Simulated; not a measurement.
# ZrTiS4: two electronic states of one cell

Aim: solve ZrTiS4 (derived from a known structure by exchanging atoms) from each of its saved states, at one geometry and mesh, and see which is lowest and how they differ.

Program: an electronic-structure code. Level of theory: DFT, r2SCAN, with U = 7.22 eV and J = 0.64 eV on Ti d, plane waves, PAW. These are calculated values, not measurements.

### Step 1. Geometry

Cell: a = 5.891 Å, b = 3.552 Å, c = 6.033 Å, α = 91.33°, β = 93.06°, γ = 89.59°. First neighbours, in Å: S1: 1 Ti at 2.45, 2 Zr at 2.56 to 2.60; S2: 1 Ti at 2.39, 2 Zr at 2.43 to 2.56; Ti3: 6 S at 2.39 to 2.59; S4: 2 Ti at 2.43 to 2.56, 1 Zr at 2.47; S5: 1 Zr at 2.39, 2 Ti at 2.49 to 2.59; Zr6: 6 S at 2.39 to 2.60.

The coordinates stand in the input below.

The states: A, no atom with a moment over 0.3 μB (collinear spin); B, Ti3 up (collinear spin). Each run reads its own saved solution as saved_state.

### Step 2. Run from state A

input.yaml

```yaml
crystal:
  lattice:
    - [5.888802, 0.020091, -0.157767]
    - [0.012084, 3.551331, -0.041128]
    - [-0.160353, -0.069499, 6.030743]
  atoms:
    - { symbol: S, position: [0.239568, 0.982288, 0.337519] }
    - { symbol: S, position: [0.746122, 0.98182, 0.672013] }
    - { symbol: Ti, position: [0.005986, 0.001628, 0.989644], spin: 1.0 }
    - { symbol: S, position: [0.246382, 0.518002, 0.831733] }
    - { symbol: S, position: [0.759316, 0.491323, 0.157161] }
    - { symbol: Zr, position: [0.978927, 0.498665, 0.502102] }
kpoints:
  mp_grid: { grid: [3, 5, 3], shift: [0.0, 0.0, 0.5] }
magnetization:
  spin_polarized: true
scf:
  occupations: { method: fermi_dirac }
  lower_state_search: "off"
  max_iter: 200
hamiltonian:
  pseudopotentials: { kind: paw }
  xc: r2scan
  hubbard:
    projectors: all-electron-ortho-atomic
    sites: [{ species: Ti, l: d, u: 7.22, j: 0.64 }]
basis:
  ecutwfc: 500
  fft_grid_basis: typed
output:
  forces: true
  stress: true
  eigenvalues: true
  bader: true
  populations: true
  elf: true
  write_potential: true
  volumetric_format: npy
  dos:
    e_range: [-12, 8]
    de: 0.05
    projected: { site_lists: { S: [S], Ti: [Ti], Zr: [Zr] } }
checkpoint:
  read: saved_state
```

The program printed (excerpt; [...] marks lines left out):

```text
Warning: RAYON_NUM_THREADS=1 ignored (pool sized by the plan → 1); use --threads N
S: projections on atomic orbitals take those of the free atom [Ne] 3s2 3p4, of charge +0.00 (hamiltonian.pseudopotentials.projection_atoms); the dataset's partial waves leave at most 1.6e-7 of an orbital's norm unspanned inside its sphere
Ti: projections on atomic orbitals take those of the free atom [Ne] 3s2 3p6 3d2 4s2, of charge +0.00 (hamiltonian.pseudopotentials.projection_atoms); the dataset's partial waves leave at most 4.1e-7 of an orbital's norm unspanned inside its sphere
Zr: projections on atomic orbitals take those of the free atom [Ar 3d10] 4s2 4p6 4d2 5s2, of charge +0.00 (hamiltonian.pseudopotentials.projection_atoms); the dataset's partial waves leave at most 4.4e-6 of an orbital's norm unspanned inside its sphere
[...]
Pseudopotentials: kind: paw
Pseudopotential: S, paw, valence charge 6, recommended cutoff 500 eV (meta_gga), S.paw
Pseudopotential: Ti, paw, valence charge 12, recommended cutoff 500 eV (meta_gga), Ti.paw
Pseudopotential: Zr, paw, valence charge 12, recommended cutoff 500 eV (meta_gga), Zr.paw
Functional definition: r2SCAN
[...]
Crystal: 6 atoms, lattice volume = 126.014 Å³
Basis set: ecut = 500 eV, 3201 PW (Γ), exchange–correlation on 180×108×180 points (64 copies of the dense FFT grid, shifted against one another)
Bands: 31, of which v1, the nominal top of the filled ones, is band 24 counted from 1 (23 counted from 0)
[...]
Entropy (-TS):   -0.000570 eV (-0.095 meV/atom)
Fermi energy:    7.794907 eV
[...]
--- DFT+U+J on-site energies (Liechtenstein; fll double counting; per corrected site; eV) ---
  site 2 (l=d): U=7.2200  J=0.6400  Tr N=2.2590  E_int=14.902133  E_dc=10.161673  E_U=4.740460
--- Forces (eV/Å), atoms counted from 1 ---
  atom   1  S     -0.04369412     0.06177195    -0.10487234
  atom   2  S     -0.79514215     0.57867694     0.02068483
  atom   3  Ti     0.17551989    -0.01037960     1.22081433
  atom   4  S      0.16174368    -0.52358862     0.99664771
  atom   5  S     -0.47702857     0.24500469    -1.61819481
  atom   6  Zr     0.97865520    -0.35151007    -0.51508895
[...]
--- Stress (GPa, compression-positive) ---
        3.723046      -2.403613       4.889763
       -2.403628       5.192247       2.245849
        4.889767       2.245849      10.619924
  P = ⅓ Tr σ = 6.5117 GPa (65.117 kbar)
--- Band table (eV; the first three rows and the last of 46) ---
[...]
Occupation matrices written to <dir>
--- Löwdin populations: 6 sites ---
  site symbol       q [e]    m [muB]
     0      S      6.4212    -0.0513
     1      S      6.3671    -0.0348
     2     Ti     10.8002     0.2799
     3      S      6.4243    -0.1049
     4      S      6.4240    -0.0990
     5     Zr     11.2424     0.0060
  spilling = 0.006683 (of n_electrons = 48.000000)
--- Bader charges: 6 sites ---
  site symbol  charge [e]  shift [e]    m [muB]
     0      S     -1.0520     0.0005    -0.0452
     1      S     -1.0617     0.0007    -0.0307
     2     Ti      2.0225     0.0005     0.2477
     3      S     -1.0312     0.0004    -0.0895
     4      S     -1.0350     0.0003    -0.0847
     5     Zr      2.1575     0.0014     0.0026
  estimated error of the sums over rays = 7.2e-4 e
```

It took 5.7 min on 1 thread of an Arm CPU, shared host; peak memory 0.74 GiB.

### Step 3. What state A looks like

States per cell by energy window, from dos.tsv and pdos.tsv (tetrahedra; eV from the Fermi level):

```tsv
from	to	total	S p	Ti d	Zr d
-6.0	-5.0	1.60	1.08	0.06	0.25
-5.0	-4.0	5.44	4.04	0.43	0.57
-4.0	-3.0	7.15	4.78	1.04	0.92
-3.0	-2.0	5.38	4.30	0.38	0.41
-2.0	-1.0	3.96	3.54	0.13	0.15
-1.0	0.0	0.47	0.43	0.01	0.01
0.0	1.0	0.64	0.14	0.24	0.21
1.0	2.0	4.51	0.89	1.95	1.44
```

On the mesh the valence top lies at -0.60 eV and the conduction bottom at 0.67 eV on this scale. The bands computed are complete only to about 2.9 eV above the Fermi level.

Gathered by element (positive charge: electrons given up): Löwdin charges also hold the electrons that the projection spills.

```tsv
element	atoms	Bader charge (e)	Bader volume (Å³)	Löwdin charge (e)	Bader moment, size (μB)
S	4	-1.06 to -1.03	25.9 to 26.9	-0.42 to -0.37	0.03 to 0.09
Ti	1	+2.02	8.8	+1.20	0.25
Zr	1	+2.16	11.5	+0.76	0.00
```

Löwdin charges rest on a small set of atomic orbitals that misses 0.7 % of the electrons, so they need not add up to the cell's charge and can differ from Bader's even in sign.

Occupation eigenvalues of the Hubbard shells:

```tsv
atom	shell	spin	eigenvalues
Ti3	d	up	0.07 0.09 0.11 0.49 0.51
Ti3	d	down	0.07 0.09 0.10 0.33 0.41
```

### Step 4. Run from state B

input.yaml, as its differences from that of step 2:

```diff
@@ -8,3 +8,3 @@
     - { symbol: S, position: [0.746122, 0.98182, 0.672013] }
-    - { symbol: Ti, position: [0.005986, 0.001628, 0.989644], spin: 1.0 }
+    - { symbol: Ti, position: [0.005986, 0.001628, 0.989644] }
     - { symbol: S, position: [0.246382, 0.518002, 0.831733] }
```

The program printed (excerpt; [...] marks lines left out):

```text
Warning: RAYON_NUM_THREADS=1 ignored (pool sized by the plan → 1); use --threads N
S: projections on atomic orbitals take those of the free atom [Ne] 3s2 3p4, of charge +0.00 (hamiltonian.pseudopotentials.projection_atoms); the dataset's partial waves leave at most 1.6e-7 of an orbital's norm unspanned inside its sphere
Ti: projections on atomic orbitals take those of the free atom [Ne] 3s2 3p6 3d2 4s2, of charge +0.00 (hamiltonian.pseudopotentials.projection_atoms); the dataset's partial waves leave at most 4.1e-7 of an orbital's norm unspanned inside its sphere
Zr: projections on atomic orbitals take those of the free atom [Ar 3d10] 4s2 4p6 4d2 5s2, of charge +0.00 (hamiltonian.pseudopotentials.projection_atoms); the dataset's partial waves leave at most 4.4e-6 of an orbital's norm unspanned inside its sphere
band count auto-derived: 32 (N_el = 48.0; filled up to band 24; 30 by the electrons, moments and atoms)
[...]
--- Stress (GPa, compression-positive) ---
        5.659205      -1.085662       4.807157
       -1.085618       6.406581       1.228329
        4.807097       1.228275      13.096177
  P = ⅓ Tr σ = 8.3873 GPa (83.873 kbar)
--- Band table (eV; the first three rows and the last of 46) ---
[...]
Occupation matrices written to <dir>
--- Löwdin populations: 6 sites ---
  site symbol       q [e]    m [muB]
     0      S      6.3605    -0.1317
     1      S      6.3317    -0.0863
     2     Ti     10.9025     1.0544
     3      S      6.4244    -0.1574
     4      S      6.4188    -0.1296
     5     Zr     11.2672     0.0233
  spilling = 0.006143 (of n_electrons = 48.000000)
--- Bader charges: 6 sites ---
  site symbol  charge [e]  shift [e]    m [muB]
     0      S     -0.9632     0.0005    -0.1033
     1      S     -1.0090     0.0006    -0.0536
     2     Ti      1.8526     0.0006     0.9450
     3      S     -1.0017     0.0005    -0.1157
     4      S     -1.0007     0.0005    -0.0973
     5     Zr      2.1220     0.0015     0.0075
  estimated error of the sums over rays = 7.4e-4 e
```

Wall time 4.7 min (1 thread of an Arm CPU, shared host); peak memory 0.73 GiB.

### Step 5. What state B looks like

States per cell by energy window, from dos.tsv and pdos.tsv (tetrahedra; eV from the Fermi level):

```tsv
from	to	total	up	down	S p	Ti d	Zr d
-6.0	-5.0	0.01	0.01	0.00	0.01	0.01	0.00
-5.0	-4.0	1.78	1.25	0.53	0.93	0.50	0.20
-4.0	-3.0	5.08	2.31	2.77	3.77	0.26	0.64
-3.0	-2.0	6.19	3.21	2.97	4.37	0.54	0.90
-2.0	-1.0	6.62	3.20	3.42	5.21	0.68	0.43
-1.0	0.0	4.51	2.37	2.14	3.96	0.23	0.16
0.0	1.0	0.82	0.65	0.16	0.73	0.04	0.02
1.0	2.0	0.02	0.01	0.01	0.00	0.00	0.01
2.0	3.0	2.44	1.28	1.16	0.42	0.40	1.46
3.0	4.0	3.49	2.05	1.43	0.69	0.93	1.69
4.0	5.0	4.79	2.66	2.13	0.66	2.66	1.24
```

By element, from the tables in the log (a charge is positive for electrons lost): Löwdin charges also hold the electrons that the projection spills.

```tsv
element	atoms	Bader charge (e)	Bader volume (Å³)	Löwdin charge (e)	Bader moment, size (μB)
S	4	-1.01 to -0.96	25.7 to 26.6	-0.42 to -0.33	0.05 to 0.12
Ti	1	+1.85	9.3	+1.10	0.95
Zr	1	+2.12	11.6	+0.73	0.01
```

Löwdin charges rest on a small set of atomic orbitals that misses 0.6 % of the electrons, so they need not add up to the cell's charge and can differ from Bader's even in sign.

Occupation eigenvalues of the Hubbard shells:

```tsv
atom	shell	spin	eigenvalues
Ti3	d	up	0.06 0.08 0.21 0.40 0.95
Ti3	d	down	0.04 0.06 0.07 0.22 0.28
```

The main site moments: Ti3 up.

### Step 6. Results

```tsv
state	free energy (meV/atom)	largest site moment (μB)	size of the net moment (μB/cell)	gap (eV)	pressure (GPa)	largest force (eV/Å)	SCF cycles
A	0.0	0.23	0.00	1.26	6.5	1.70	19
B	8.2	0.83	0.58	metal	8.4	1.45	15
```

What this shows: State A lies lowest, 8.2 meV per atom under state B. They differ in kind: A is gapped, B is a metal. The atoms are far from rest (forces to 1.7 eV/Å), so order and character hold for this geometry alone. At the same volume their pressures differ by 1.9 GPa, the state with the larger moments having the higher pressure, so it wants the larger volume. Every run converged, so convergence alone does not show that a state is the lowest.

Limits of this run: the k mesh is coarse for a cell without a gap.
